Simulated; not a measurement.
**AgF: properties of a relaxed candidate**

This session takes a relaxed cell of AgF and sets out to see whether it has a gap, which orbitals make up the states near it and how charge is shared, tighten the relaxation, test it by its phonons and repeat the electronic structure at other levels of theory.

Program: an electronic-structure code. Level of theory: DFT PBE, scalar-relativistic, plane waves, PAW, unless a step names another level. These are calculated values, not measurements.

1 further run of the same task is left out (set aside as unsound or not needed).

### 1 The starting structure

It takes space group R-3m (No. 166, trigonal). Conventional cell: a = 4.737 Å, b = 4.737 Å, c = 4.561 Å, α = 90.00°, β = 90.00°, γ = 120.00°. Ag (site symmetry -3m) has 2 F at 2.28 Å as nearest neighbours. Around F (site symmetry -3m) lie 2 Ag at 2.28 Å.

As a file:

```
CELL_PARAMETERS angstrom
2.36845 1.36742 1.52032
-2.36845 1.36742 1.52032
0.00000 -2.73485 1.52032
ATOMIC_POSITIONS crystal
Ag 0.00000 0.00000 0.00000
F 0.50000 0.50000 0.50000
```

It is the end of an earlier relaxation with the same method, from a database cell with other species swapped in; it is a trial structure. At a tolerance of 0.05 Å it has space group R-3m (No. 166); it has 14.77 Å³/atom, an uncorrected energy of -0.92 eV/atom over the elements.

### 2 Bands, states and charges

The input, input.yaml:

```yaml
crystal:
  lattice:
    - [2.3684494808, 1.3674249453, 1.5203200349]
    - [-2.3684494808, 1.3674249453, 1.5203200349]
    - [0.0, -2.7348498906, 1.5203200349]
  atoms:
    - { symbol: Ag, position: [0.0, 0.0, 0.0] }
    - { symbol: F, position: [0.5, 0.5, 0.5] }
basis:
  ecutwfc: 420
kpoints:
  mp_grid: { grid: [18, 18, 18] }
  band_path:
    path:
      - [[0.0, 0.0, 0.0], [0.5, 0.0, 0.0], [0.5, -0.5, 0.5], [0.37268781, -0.62731219, 0.37268781]]
      - [[0.37268781, 0.37268781, 0.37268781], [0.0, 0.0, 0.0], [0.5, -0.5, 0.0]]
    npoints: 14
hamiltonian:
  xc: pbe
scf:
  occupations: { method: gaussian, width: 0.1 }
  n_extra_bands: 6
output:
  forces: true
  stress: true
  eigenvalues: true
  populations: true
  dos: { projected: true, de: 0.02, nscf_kmesh: { grid: [22, 22, 22] } }
  bader: true
  write_density: true
  write_potential: true
  elf: true
  volumetric_format: npy
```

Command:

```console
$ dft run input.yaml --threads 1 --pin off --max-ram 2048MiB --backend cpu --events-out ev --progress --plain --runs-dir out
```

Log (excerpt; [...] marks lines left out):

```text
Warning: RAYON_NUM_THREADS=1 ignored (pool sized by the plan → 1); use --threads N
scf.n_extra_bands = 6 over 13 filled bands (N_el = 26.0): the run solves 19 bands
[...]
Pseudopotentials: kind: paw
Pseudopotential: Ag, paw, valence charge 19, recommended cutoff 420 eV (normal), Ag.paw
Pseudopotential: F, paw, valence charge 7, recommended cutoff 420 eV (normal), F.paw
Functional definition: PBE
[...]
Crystal: 2 atoms, lattice volume = 29.543 Å³
Basis set: ecut = 420 eV, 587 PW (Γ), exchange–correlation on 48×48×48 points (8 copies of the dense FFT grid, shifted against one another)
Bands: 19, of which v1, the nominal top of the filled ones, is band 13 counted from 1 (12 counted from 0)
Symmetry: 12 space group operations
[...]
--- Stress (GPa, compression-positive) ---
        0.031961       0.000000       0.000000
        0.000000       0.031961       0.000000
        0.000000       0.000000       0.014097
  P = ⅓ Tr σ = 0.0260 GPa (0.260 kbar)
--- Band table (eV; the first three rows and the last of 580) ---
  k-point 0: bands = ["-80.2006", "-43.7226", "-43.7226", "-43.7079", "-12.6663", "5.7923", "6.4125", "6.4125", "6.5847", "6.5847", "7.3732", "7.8575", "7.8575", "8.9295", "24.1976", "24.1976", "25.3107", "25.3107", "26.7412"]
[...]
--- Löwdin populations: 2 sites ---
  site symbol       q [e]
     0     Ag     18.3184
     1      F      7.6113
  spilling = 0.002702 (of n_electrons = 26.000000)
--- Bader charges: 2 sites ---
  site symbol  charge [e]  shift [e]
     0     Ag      0.6970     0.0009
     1      F     -0.6970     0.0009
  estimated error of the sums over rays = 2.7e-4 e
```

Run time: 32 s. Hardware: 1 thread of Intel Xeon Platinum 8488C (Sapphire Rapids), shared host; peak memory 0.68 GiB.

Site by site:

```
atom  Löwdin electrons  Bader charge (e)  Bader volume (Å³)
 Ag1             18.32             +0.70               17.6
  F2              7.61             -0.70               12.0
```

bands.tsv at the labelled points (eV, zero at the Fermi level; the bands nearest the Fermi level):

```
point  band 10  band 11  band 12  band 13  band 14  band 15
    Γ    -2.79    -2.00    -1.51    -1.51    -0.44    14.82
    L    -1.66    -1.57    -1.11    -0.25     4.59     5.00
    T    -1.21    -0.82    -0.82     0.13     6.63     6.63
   P0    -1.55    -1.22    -1.22    -1.21     6.51     7.78
   P2    -1.55    -1.22    -1.22    -1.21     6.51     7.78
    Γ    -2.79    -2.00    -1.51    -1.51    -0.44    14.82
    F    -2.42    -1.91    -1.64    -1.12     5.66     7.00
```

Counts of states by energy window (eV from the Fermi level), total and by projection:

| from | to | total | Ag 5s | Ag 4d | F 2p |
| --- | --- | --- | --- | --- | --- |
| -5 | -4 | 2.89 | 0.11 | 0.63 | 2.12 |
| -4 | -3 | 2.20 | 0.04 | 0.71 | 1.44 |
| -3 | -2 | 2.33 | 0.02 | 1.98 | 0.33 |
| -2 | -1 | 6.51 | 0.06 | 5.57 | 0.86 |
| -1 | 0 | 1.19 | 0.05 | 0.81 | 0.32 |
| 0 | 1 | 0.09 | 0.05 | 0.02 | 0.02 |
| 1 | 2 | 0.16 | 0.10 | 0.01 | 0.03 |
| 2 | 3 | 0.25 | 0.17 | 0.01 | 0.05 |
| 3 | 4 | 0.37 | 0.26 | 0.02 | 0.06 |
| 4 | 5 | 0.60 | 0.44 | 0.02 | 0.08 |
| 5 | 6 | 0.54 | 0.38 | 0.01 | 0.04 |

A further 11 or so states lie below the table's range.

The maps below are laid out on this run's own conventional cell (a, b, c = 4.737, 4.737, 4.561 Å).

Density in a lattice plane of the grid's cell (edges 4.74 and 4.56 Å, at 0.000 of the third edge), which holds Ag and F.

Ten even steps from '0' (0.05 e/Å³) to '9' (21.09 e/Å³):
```
874200000000000000000247
442100000000000000000124
111000000000000000000011
000000000000000000000000
000000000000000000000000
000000000000000000000000
000000000000000000000000
210000000000000000000001
442000000000000000000024
652000000000000000000025
442000000000000000000024
210000000000000000000001
000000000000000000000000
000000000000000000000000
000000000000000000000000
000000000000000000000000
111000000000000000000011
442100000000000000000124
874200000000000000000247
985210000000000000001258
```
Columns run along the first of these edges and rows up along the second, over one cell in 24 and 20 even steps from the bottom left corner. Atoms in the plane (fractional): Ag at (0.00, 0.00), F at (0.00, 0.50).

ELF in the same plane.

Ten even steps from ' ' (0.02) to '@' (0.87):
```
@@%%##**==--..                      ..--==**##%%
####**++--::..                      ..::--++**##
++++==--::..                          ..::--==++
::::::....                              ....::::
                                                
--::::....                              ....::::
%%####++--..                          ..--++####
%%%%@@%%**::                          ::**%%@@%%
**##@@@@##==..                      ..==##@@@@##
==**%%@@%%==..                      ..==%%@@%%**
**##@@@@##==..                      ..==##@@@@##
%%%%@@%%**::                          ::**%%@@%%
%%####++--..                          ..--++####
--::::....                              ....::::
                                                
::::::....                              ....::::
++++==--::..                          ..::--==++
####**++--::..                      ..::--++**##
@@%%##**==--..                      ..--==**##%%
@@@@##**++--..                      ..--++**##@@
```
Columns run along the first of these edges and rows up along the second, over one cell in 24 and 20 even steps from the bottom left corner. Atoms in the plane (fractional): Ag at (0.00, 0.00), F at (0.00, 0.50).

Both are smooth fields of the valence electrons: close to the nuclei they are not physical.

Outside the cores ELF peaks at 0.82 in the shell around F, 0.5 Å from F.

### 3 Changed: mp_grid.grid [27, 27, 27], pseudopotentials.kind nc

The input, input.yaml:

```yaml
crystal:
  lattice:
    - [2.3684494808, 1.3674249453, 1.5203200349]
    - [-2.3684494808, 1.3674249453, 1.5203200349]
    - [0.0, -2.7348498906, 1.5203200349]
  atoms:
    - { symbol: Ag, position: [0.0, 0.0, 0.0] }
    - { symbol: F, position: [0.5, 0.5, 0.5] }
basis:
  ecutwfc: 420
kpoints:
  mp_grid: { grid: [27, 27, 27] }
hamiltonian:
  xc: pbe
  pseudopotentials: { kind: nc }
scf:
  occupations: { method: gaussian, width: 0.1 }
output:
  forces: true
  eigenvalues: true
  stress: true
```

Command:

```console
$ dft run input.yaml --threads 1 --pin off --max-ram 2048MiB --backend cpu --events-out ev --progress --plain --runs-dir out
```

Log (excerpt; [...] marks lines left out):

```text
Warning: basis.ecutwfc = 420 eV is below the records' recommended 1320 eV, and the density's cutoff is lower with it unless basis.ecutrho_ratio is high enough to keep the records' density cutoff: compare with a run at a higher cutoff
Warning: RAYON_NUM_THREADS=1 ignored (pool sized by the plan → 1); use --threads N
[...]
Pseudopotentials: kind: nc
Pseudopotential: Ag, nc, valence charge 19, recommended cutoff 960 eV (normal), Ag.nc.paw
Pseudopotential: F, nc, valence charge 7, recommended cutoff 1320 eV (normal), F.nc.paw
[... 1 set-up line as earlier in the session ...]
[...]
Fermi energy:    9.890680 eV
[...]
--- Forces (eV/Å), atoms counted from 1 ---
  atom   1  Ag     0.00000000     0.00000000    -0.00000000
  atom   2  F      0.00000000     0.00000000    -0.00000000
[...]
--- Stress (GPa, compression-positive) ---
       -4.675077       0.000000       0.000000
        0.000000      -4.675077       0.000000
        0.000000       0.000000      -7.913127
  P = ⅓ Tr σ = -5.7544 GPa (-57.544 kbar)
--- Band table (eV; the first three rows and the last of 1834) ---
  k-point 0: bands = ["-83.0690", "-45.9402", "-45.9032", "-45.9032", "-17.7432", "6.3200", "6.8238", "6.8238", "7.2770", "7.2770", "7.5865", "8.3672", "8.3672", "8.7367", "24.6299", "24.6299", "25.7531"]
[...]
```

It took 41 s on 1 thread of Intel Xeon Platinum 8488C (Sapphire Rapids), shared host; peak memory 0.82 GiB.

```
    run     ending   energy change  pressure (GPa)  gap (eV)  force (eV/Å)  cycles  time
 step 2  converged               -             0.0      0.00          0.00       6  32 s
variant  converged  not comparable            -5.8      0.00          0.00       8  41 s
```

A change of potentials puts the total energy on another scale; the pressure goes from 0.0 to -5.8 GPa. The k-point mesh changed too. The cutoff is far under what these potentials recommend, so these values carry a basis error that can be large.

(Continued in part 2 of 3.)
